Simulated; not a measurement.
# C6H2I2OS (SMILES O=C1C(I)=CC(=S)C=C1I): r2SCANh-D3(BJ)-ATM/jorge-DZP

What is the energy change on altering one bond length of C6H2I2OS at r2SCANh-D3(BJ)-ATM/jorge-DZP? 

The calculation is run with an electronic-structure code.

## 1. The molecule

The species is C6H2I2OS (12 atoms), typed as a singlet with charge 0. SMILES: `O=C1C(I)=CC(=S)C=C1I`. Geometry: relaxed at GFN2-xTB.

Bond lengths: O1–C2 1.210 Å, C2–C3 1.470 Å, C3–I4 2.092 Å, C3–C5 1.347 Å, C5–C6 1.432 Å, C6–S7 1.658 Å, C6–C8 1.432 Å, C2–C9 1.470 Å, C8–C9 1.347 Å, C9–I10 2.092 Å, C5–H11 1.080 Å, C8–H12 1.080 Å. Some angles: O1–C2–C3 122.9°, O1–C2–C9 122.9°, C3–C2–C9 114.1°, C2–C3–I4 114.2°, C2–C3–C5 122.9°, I4–C3–C5 123.0°, C3–C5–C6 120.7°, C5–C6–S7 120.6°, C5–C6–C8 118.7°, S7–C6–C8 120.6°.

## 2. Energy and gradient at r2SCANh-D3(BJ)-ATM/jorge-DZP

input.yaml reads:

```yaml
crystal:
  periodic: [false, false, false]
  atoms:
    - symbol: O
      position_ang: [0.000000, 2.613900, -0.000000]
    - symbol: C
      position_ang: [0.000000, 1.404010, 0.000000]
    - symbol: C
      position_ang: [1.233730, 0.604450, 0.000000]
    - symbol: I
      position_ang: [2.990350, 1.739850, -0.000000]
    - symbol: C
      position_ang: [1.231990, -0.742200, 0.000000]
    - symbol: C
      position_ang: [-0.000000, -1.472180, 0.000000]
    - symbol: S
      position_ang: [-0.000000, -3.130470, -0.000000]
    - symbol: C
      position_ang: [-1.231990, -0.742200, 0.000000]
    - symbol: C
      position_ang: [-1.233730, 0.604450, -0.000000]
    - symbol: I
      position_ang: [-2.990350, 1.739850, 0.000000]
    - symbol: H
      position_ang: [2.151010, -1.309720, -0.000000]
    - symbol: H
      position_ang: [-2.151010, -1.309720, -0.000000]
basis:
  gaussian:
    orbitals: jorge-DZP.json
hamiltonian:
  xc: {name: r2SCANh}
  dispersion: d3bjatm
output: {forces: true, orbitals: {seedname: orbitals}}
```

The basis set jorge-DZP is read from a file made from the Basis Set Exchange's data (not shown).

Launch:

```console
$ dft run input.yaml --threads 8 --pin off --max-ram 17400MiB --events-out events.jsonl --progress --plain --runs-dir runs
```

Standard output:

```text
Warning: RAYON_NUM_THREADS=8 ignored (pool sized by the plan → 8); use --threads N
Functional definition: r2SCANh
  name "r2SCANh"
  parameter a = 0.1
  parameter k0 = 0.174
  parameter k1 = 0.065
  parameter a1 = 4.9479
  exchange = (1 - a)*r2scan_x(k0 = k0, k1 = k1, a1 = a1) + a*exact_x
  correlation = r2scan_c
2270 factors; integrals over basis functions are off by at most 9.6e-4 eV
mean field evaluation 1: about -395423.2426 eV, gradient 8.5e1 eV
mean field evaluation 2: about -395360.0841 eV, gradient 1.7e2 eV
mean field evaluation 4: about -395443.7593 eV, gradient 3.0e1 eV
mean field evaluation 8: about -395445.9115 eV, gradient 7.3e-1 eV
mean field evaluation 16: about -395445.9551 eV, gradient 3.6e-4 eV
mean field -395445.95514820 eV, -14532.3708088009 hartree, gradient 1.6e-5 eV, S^2 0.000000; 0 other end points of the search recorded, 0 dependent functions left out
the calculation of the forces begins
reference -395445.95516078 eV, -14532.3708092630 hartree; 84, 84 occupied and 151, 151 virtual orbitals, 2270 factors
Total energy: -395446.14000309 eV, -14532.3776020928 hartree
Atom 0 at     0.000000     2.613900    -0.000000 Å, force     0.000003     0.653407     0.000000 eV/Å
Atom 1 at     0.000000     1.404010     0.000000 Å, force    -0.000002    -0.244798    -0.000000 eV/Å
Atom 2 at     1.233730     0.604450     0.000000 Å, force     1.032091     0.527187     0.000000 eV/Å
Atom 3 at     2.990350     1.739850    -0.000000 Å, force    -0.097285    -0.315478    -0.000000 eV/Å
Atom 4 at     1.231990    -0.742200     0.000000 Å, force     0.246396     0.244442    -0.000000 eV/Å
Atom 5 at    -0.000000    -1.472180     0.000000 Å, force     0.000000    -0.741748     0.000000 eV/Å
Atom 6 at    -0.000000    -3.130470    -0.000000 Å, force    -0.000000    -0.139343    -0.000000 eV/Å
Atom 7 at    -1.231990    -0.742200     0.000000 Å, force    -0.246398     0.244442    -0.000000 eV/Å
Atom 8 at    -1.233730     0.604450    -0.000000 Å, force    -1.032090     0.527185     0.000000 eV/Å
Atom 9 at    -2.990350     1.739850     0.000000 Å, force     0.097287    -0.315481     0.000000 eV/Å
Atom 10 at     2.151010    -1.309720    -0.000000 Å, force     0.356071    -0.219907    -0.000000 eV/Å
Atom 11 at    -2.151010    -1.309720    -0.000000 Å, force    -0.356071    -0.219906     0.000000 eV/Å
Dipole moment:     0.000000    -0.216248     0.000000 e Å
```

Run time: 4.8 s. Hardware: 8 threads of AMD EPYC 9R45 (Zen 5), shared host; peak memory 1.2 GiB.

## 3. The distorted shape at the same level

input.yaml reads:

```yaml
crystal:
  periodic: [false, false, false]
  atoms:
    - symbol: O
      position_ang: [1.378513, 3.465169, 0.000000]
    - symbol: C
      position_ang: [1.378513, 2.255279, 0.000000]
    - symbol: C
      position_ang: [2.612243, 1.455719, 0.000000]
    - symbol: I
      position_ang: [4.368863, 2.591119, 0.000000]
    - symbol: C
      position_ang: [2.610503, 0.109069, 0.000000]
    - symbol: C
      position_ang: [1.378513, -0.620911, 0.000000]
    - symbol: S
      position_ang: [1.378513, -2.279201, 0.000000]
    - symbol: C
      position_ang: [0.146523, 0.109069, 0.000000]
    - symbol: C
      position_ang: [0.144783, 1.455719, 0.000000]
    - symbol: I
      position_ang: [-1.611837, 2.591119, 0.000000]
    - symbol: H
      position_ang: [3.529523, -0.458451, 0.000000]
    - symbol: H
      position_ang: [-2.151010, -1.309720, -0.000000]
basis:
  gaussian:
    orbitals: jorge-DZP.json
hamiltonian:
  xc: {name: r2SCANh}
  dispersion: d3bjatm
output: {forces: true, orbitals: {seedname: orbitals}}
```

The basis set jorge-DZP is read from a file made from the Basis Set Exchange's data (not shown).

Launch:

```console
$ dft run input.yaml --threads 8 --pin off --max-ram 17400MiB --events-out events.jsonl --progress --plain --runs-dir runs
```

Standard output:

```text
Warning: RAYON_NUM_THREADS=8 ignored (pool sized by the plan → 8); use --threads N
[... 8 set-up lines as earlier in the session ...]
2269 factors; integrals over basis functions are off by at most 1.2e-3 eV
mean field evaluation 1: about -395411.2373 eV, gradient 9.1e1 eV
mean field evaluation 2: about -395295.7670 eV, gradient 2.0e2 eV
mean field evaluation 4: about -395416.7924 eV, gradient 6.5e1 eV
mean field evaluation 8: about -395439.3323 eV, gradient 1.2e1 eV
mean field evaluation 16: about -395440.1147 eV, gradient 7.2e-2 eV
mean field -395440.11475927 eV, -14532.1561784664 hartree, gradient 3.3e-5 eV, S^2 0.000000; 0 other end points of the search recorded, 0 dependent functions left out
the calculation of the forces begins
reference -395440.11477252 eV, -14532.1561789534 hartree; 84, 84 occupied and 151, 151 virtual orbitals, 2269 factors
Total energy: -395440.30304352 eV, -14532.1630977849 hartree
Atom 0 at     1.378513     3.465169     0.000000 Å, force    -0.087066     0.337086    -0.000000 eV/Å
Atom 1 at     1.378513     2.255279     0.000000 Å, force     0.548118     0.125163    -0.000000 eV/Å
Atom 2 at     2.612243     1.455719     0.000000 Å, force     1.082583     0.474736     0.000000 eV/Å
Atom 3 at     4.368863     2.591119     0.000000 Å, force    -0.131063    -0.339909    -0.000000 eV/Å
Atom 4 at     2.610503     0.109069     0.000000 Å, force     0.230335     0.742457     0.000000 eV/Å
Atom 5 at     1.378513    -0.620911     0.000000 Å, force    -1.225686    -1.710684    -0.000000 eV/Å
Atom 6 at     1.378513    -2.279201     0.000000 Å, force     0.225687    -0.172186    -0.000000 eV/Å
Atom 7 at     0.146523     0.109069     0.000000 Å, force    -0.464561     0.734904    -0.000000 eV/Å
Atom 8 at     0.144783     1.455719     0.000000 Å, force    -2.224102    -0.652260     0.000000 eV/Å
Atom 9 at    -1.611837     2.591119     0.000000 Å, force     0.065085    -0.215689    -0.000000 eV/Å
Atom 10 at     3.529523    -0.458451     0.000000 Å, force     0.323614    -0.288126     0.000000 eV/Å
Atom 11 at    -2.151010    -1.309720    -0.000000 Å, force     1.657057     0.964510     0.000000 eV/Å
Dipole moment:     0.224876    -0.091832    -0.000000 e Å
```

It took 5.4 s on 8 threads of AMD EPYC 9R45 (Zen 5), shared host; peak memory 1.2 GiB.

## 4. Summary of results

At r2SCANh-D3(BJ)-ATM/jorge-DZP:

| quantity | value |
| --- | --- |
| first shape: total energy | -14532.37760 Eh |
| first shape: dipole moment | 1.04 D |
| first shape: HOMO energy | -6.72 eV |
| first shape: LUMO energy | -4.90 eV |
| first shape: HOMO–LUMO gap | 1.82 eV |
| first shape: dispersion energy | -17.83 kJ/mol |
| first shape: largest force on an atom | 1.159 eV/Å |
| distorted shape: total energy | -14532.16310 Eh |
| distorted shape: dipole moment | 1.17 D |
| distorted shape: HOMO energy | -6.67 eV |
| distorted shape: LUMO energy | -5.19 eV |
| distorted shape: HOMO–LUMO gap | 1.47 eV |
| distorted shape: dispersion energy | -18.17 kJ/mol |
| distorted shape: largest force on an atom | 2.318 eV/Å |
| energy change with the C8–H12 bond stretched from 1.080 to 2.700 Å | 5.837 eV |

What this shows: One bond (distorted shape) is far stretched, which a spin-restricted single reference describes badly; a broken-symmetry solution may lie lower. With the C8–H12 bond stretched from 1.080 to 2.700 Å the energy rises by 5.84 eV (135 kcal/mol). The first shape isn't relaxed at this level, so the change isn't measured from a minimum. A restricted reference can't describe the breaking bond well at this length. The largest force (first shape) is 1.16 eV/Å: the shape isn't a stationary point for this species at this level. Mulliken charges (first shape) run from -0.34 on C9 to +0.44 on C2. Mulliken charges (distorted shape) run from -0.31 on C3 to +0.43 on C2; they depend strongly on the basis.
